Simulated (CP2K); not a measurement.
**CH3NOSi (SMILES [H]/N=C1/O[SiH2]1): MNDO**

Aim: the vertical ionisation energy of CH3NOSi at MNDO, from 2 runs. 

The calculation is run with CP2K 2026.2.

3 further runs of the same task are left out: 3 set aside as unsound or not needed.

### 1 The structure to begin with

CH3NOSi: 7 atoms, total charge 0, spin state singlet. As SMILES, `[H]/N=C1/O[SiH2]1`. The shape is that of a GFN2-xTB optimisation.

Bond lengths: N1–C2 1.240 Å, C2–O3 1.339 Å, C2–Si4 1.844 Å, O3–Si4 1.736 Å, N1–H5 1.014 Å, Si4–H6 1.445 Å, Si4–H7 1.446 Å. Some angles: N1–C2–O3 131.6°, N1–C2–Si4 164.6°, O3–C2–Si4 63.8°, C2–O3–Si4 72.4°, C2–Si4–O3 43.8°, C2–N1–H5 116.6°, C2–Si4–H6 118.6°, C2–Si4–H7 118.6°, O3–Si4–H6 108.9°, O3–Si4–H7 108.9°.

### 2 Energy and forces at MNDO

Contents of molecule.xyz:

```xyz
7

N     -1.071660    -1.536590    -0.411730
C     -0.296960    -0.636400    -0.054610
O      0.752680    -0.644530     0.776900
Si     0.570830     0.973930     0.175620
H     -1.802250    -1.273960    -1.063640
H      0.155910     1.833480     1.260660
H      1.691470     1.284070    -0.683190
```

Contents of mol.inp:

```
&global
  project mol
  run_type ENERGY_FORCE
  print_level MEDIUM
&end global
&force_eval
  method Quickstep
  &dft
    charge 0
    multiplicity 1
    &qs
      method MNDO
      eps_default 1.0E-10
      &se
        &coulomb
          cutoff [angstrom] 50
          rc_range [angstrom] 0
        &end coulomb
        &exchange
          cutoff [angstrom] 50
          rc_range [angstrom] 0
        &end exchange
      &end se
    &end qs
    &poisson
      periodic NONE
      poisson_solver ANALYTIC
    &end poisson
    &scf
      scf_guess ATOMIC
      eps_scf 1.0E-07
      max_scf 30
      &ot ON
        minimizer DIIS
        preconditioner FULL_ALL
      &end ot
      &outer_scf
        eps_scf 1.0E-07
        max_scf 8
      &end outer_scf
    &end scf
    &print
      &moments
        periodic F
        reference COM
        max_moment 1
      &end moments
      &mo_cubes
        nlumo 3
        nhomo -1
        write_cube F
      &end mo_cubes
      &hirshfeld OFF
      &end hirshfeld
    &end print
  &end dft
  &subsys
    &cell
      abc [angstrom] 13.5 13.4 12.3
      periodic NONE
    &end cell
    &topology
      coord_file_name molecule.xyz
      coord_file_format XYZ
      &center_coordinates
      &end center_coordinates
    &end topology
  &end subsys
  &print
    &forces ON
    &end forces
  &end print
&end force_eval
```

The run is started by

```
$ OMP_NUM_THREADS=1 cp2k.psmp -i mol.inp -o mol.out
```

Standard output, shortened:

```text
CP2K| version string:                                       CP2K version 2026.2
[...]
 GLOBAL| Method name                                                        CP2K
[...]
 GLOBAL| Run type                                                   ENERGY_FORCE
[...]
                             - Atoms:                                          7
[...]
                             - Spherical basis functions:                     19
[...]
 Number of electrons:                                                         22
[...]
     1 OT DIIS     0.15E+00    0.0     0.41787589       -24.1357855433 -2.41E+01
[...]
    12 OT DIIS     0.15E+00    0.0     0.00000008       -28.8867791749 -8.95E-13
  *** SCF run converged in    12 steps ***
  Core-core repulsion energy [eV]:                           1257.55735757225830
  Core Hamiltonian energy [eV]:                             -1263.52799408038004
  Two-electron integral energy [eV]:                        -1560.15719999720432
  Electronic energy [eV]:                                   -2043.60659407898197
  Total energy [eV]:                                         -786.04923650672401
  Atomic reference energy [eV]:                               785.86522408324458
  Heat of formation [kcal/mol]:                                -4.24342762951664
[...]
 SE_DIPOLE| Moment [Debye]          0.10152789      -5.05641598       1.51017100
 SE_DIPOLE| Derivative [a.u.]       0.00000000       0.00000000       0.00000000
 *** WARNING in qs_scf_post_se.F:140 :: Printing of MO cube files not ***
 *** implemented for Semi-Empirical method.                           ***
 ENERGY| Total FORCE_EVAL ( QS ) energy [hartree]            -28.886779174861474
 FORCES| Atomic forces [hartree/bohr]
 FORCES|   Atom     x               y               z               |f|
 FORCES|      1 -4.26016319E-02 -6.70513587E-02 -1.47059414E-02   8.07901508E-02
 FORCES|      2  3.06015598E-02  9.69357456E-02 -3.25416706E-03   1.01703411E-01
 FORCES|      3  1.27308196E-02  7.56129120E-04  9.85715621E-03   1.61185926E-02
 FORCES|      4  4.90499142E-03 -2.56284098E-02  1.09616677E-02   2.83025174E-02
 FORCES|      5  8.58679629E-03  5.45826628E-03  5.26321411E-03   1.14554426E-02
 FORCES|      6  8.48182041E-03 -1.07802678E-02 -2.37782589E-02   2.74510664E-02
 FORCES|      7 -2.27043556E-02  3.09895368E-04  1.56563294E-02   2.75808710E-02
 FORCES| Sum    -1.31838984E-15  8.60422844E-16  2.49800181E-16
 FORCES| Total atomic force                                       1.59401361E-15
[...]
```

Wall time 0.61 s (1 thread of Arm Neoverse V1, shared host).

### 3 The doublet cation, same level

molecule.xyz is that of step 2.

Contents of qs.inp:

```
&FORCE_EVAL
 METHOD QUICKSTEP
 &DFT
  CHARGE 1
  MULTIPLICITY 2
  SPIN_POLARIZED T
  &QS
   METHOD MNDO
   EPS_DEFAULT 1.0E-10
   &SE
    &COULOMB
     CUTOFF [angstrom] 50
     RC_RANGE [angstrom] 0
    &END COULOMB
    &EXCHANGE
     CUTOFF [angstrom] 50
     RC_RANGE [angstrom] 0
    &END EXCHANGE
   &END SE
  &END QS
  &POISSON
   PERIODIC NONE
   POISSON_SOLVER ANALYTIC
  &END POISSON
  &SCF
   SCF_GUESS ATOMIC
   EPS_SCF 1.0E-07
   MAX_SCF 30
   &OT
    MINIMIZER CG
    PRECONDITIONER FULL_ALL
   &END OT
   &OUTER_SCF
    EPS_SCF 1.0E-07
    MAX_SCF 5
   &END OUTER_SCF
  &END SCF
  &PRINT
   &MOMENTS
    PERIODIC F
    REFERENCE COM
    MAX_MOMENT 1
   &END MOMENTS
   &MO_CUBES
    NLUMO 3
    NHOMO -1
    WRITE_CUBE F
   &END MO_CUBES
   &HIRSHFELD OFF
   &END HIRSHFELD
  &END PRINT
 &END DFT
 &SUBSYS
  &CELL
   ABC 13.5 13.4 12.3
   PERIODIC NONE
  &END CELL
  &TOPOLOGY
   COORD_FILE_NAME molecule.xyz
   COORD_FILE_FORMAT XYZ
   &CENTER_COORDINATES
   &END CENTER_COORDINATES
  &END TOPOLOGY
 &END SUBSYS
 &PRINT
  &FORCES ON
  &END FORCES
 &END PRINT
&END FORCE_EVAL
&GLOBAL
 PROJECT qs
 RUN_TYPE ENERGY_FORCE
 PRINT_LEVEL MEDIUM
&END GLOBAL
```

The run is started by

```
$ OMP_NUM_THREADS=1 cp2k.psmp -i qs.inp -o qs.out
```

Standard output, shortened:

```text
CP2K| version string:                                       CP2K version 2026.2
[...]
 GLOBAL| Method name                                                        CP2K
[...]
 GLOBAL| Run type                                                   ENERGY_FORCE
[...]
                             - Atoms:                                          7
[...]
                             - Spherical basis functions:                     19
[...]
 Number of electrons:                                                         11
[...]
     1 OT CG       0.15E+00    0.0     0.22227281       -23.7380748650 -2.37E+01
[...]
    16 OT CG       0.94E+00    0.0     0.00000005       -28.5693853481 -4.19E-12
  *** SCF run converged in    16 steps ***
  Core-core repulsion energy [eV]:                           1257.55735757225830
  Core Hamiltonian energy [eV]:                             -1226.84325580900622
  Two-electron integral energy [eV]:                        -1616.25322603360974
  Electronic energy [eV]:                                   -2034.96986882581132
  Total energy [eV]:                                         -777.41251125355302
  Atomic reference energy [eV]:                               785.86522408324458
  Heat of formation [kcal/mol]:                               194.92420396221706
[...]
 SE_DIPOLE| Moment [Debye]          1.76351600      -4.37295657       2.63076900
 SE_DIPOLE| Derivative [a.u.]       0.00000000       0.00000000       0.00000000
[...]
 ENERGY| Total FORCE_EVAL ( QS ) energy [hartree]            -28.569385348119841
 FORCES| Atomic forces [hartree/bohr]
 FORCES|   Atom     x               y               z               |f|
 FORCES|      1 -2.96285112E-02  9.02202421E-03 -2.59614849E-02   4.04134172E-02
 FORCES|      2  2.81371376E-02 -7.47461022E-03  2.43518991E-02   3.79550168E-02
 FORCES|      3 -1.46865720E-02  1.10848040E-02 -1.47527764E-02   2.35841618E-02
 FORCES|      4  4.86205742E-02  3.02704192E-02  2.97079690E-02   6.45199344E-02
 FORCES|      5 -4.57952190E-03 -2.50720204E-02  3.47441314E-03   2.57225538E-02
 FORCES|      6  1.58408833E-03 -1.44350214E-02 -2.80321233E-02   3.15702252E-02
 FORCES|      7 -2.94471950E-02 -3.39559534E-03  1.12121034E-02   3.16919331E-02
 FORCES| Sum    -9.43689571E-16  8.11850587E-16 -4.71844785E-16
 FORCES| Total atomic force                                       1.33127341E-15
[...]
```

It took 1.3 s on 1 thread of Arm Neoverse V1, shared host.

### 4 Summary of results

Level: MNDO.

```
                                                  quantity           value
                             singlet CH3NOSi: total energy    -28.88678 Eh
                            singlet CH3NOSi: dipole moment          5.28 D
singlet CH3NOSi: heat of formation at this unrelaxed shape   -4.2 kcal/mol
                 singlet CH3NOSi: largest force on an atom      5.230 eV/Å
                              doublet cation: total energy    -28.56939 Eh
 doublet cation: heat of formation at this unrelaxed shape  194.9 kcal/mol
                  doublet cation: largest force on an atom      3.318 eV/Å
        vertical ionisation energy (to the doublet cation)        8.637 eV
```

In words: The vertical ionisation energy comes to 8.64 eV (833 kJ/mol). The largest force (singlet CH3NOSi) is 5.23 eV/Å: the shape isn't a stationary point for this species at this level.
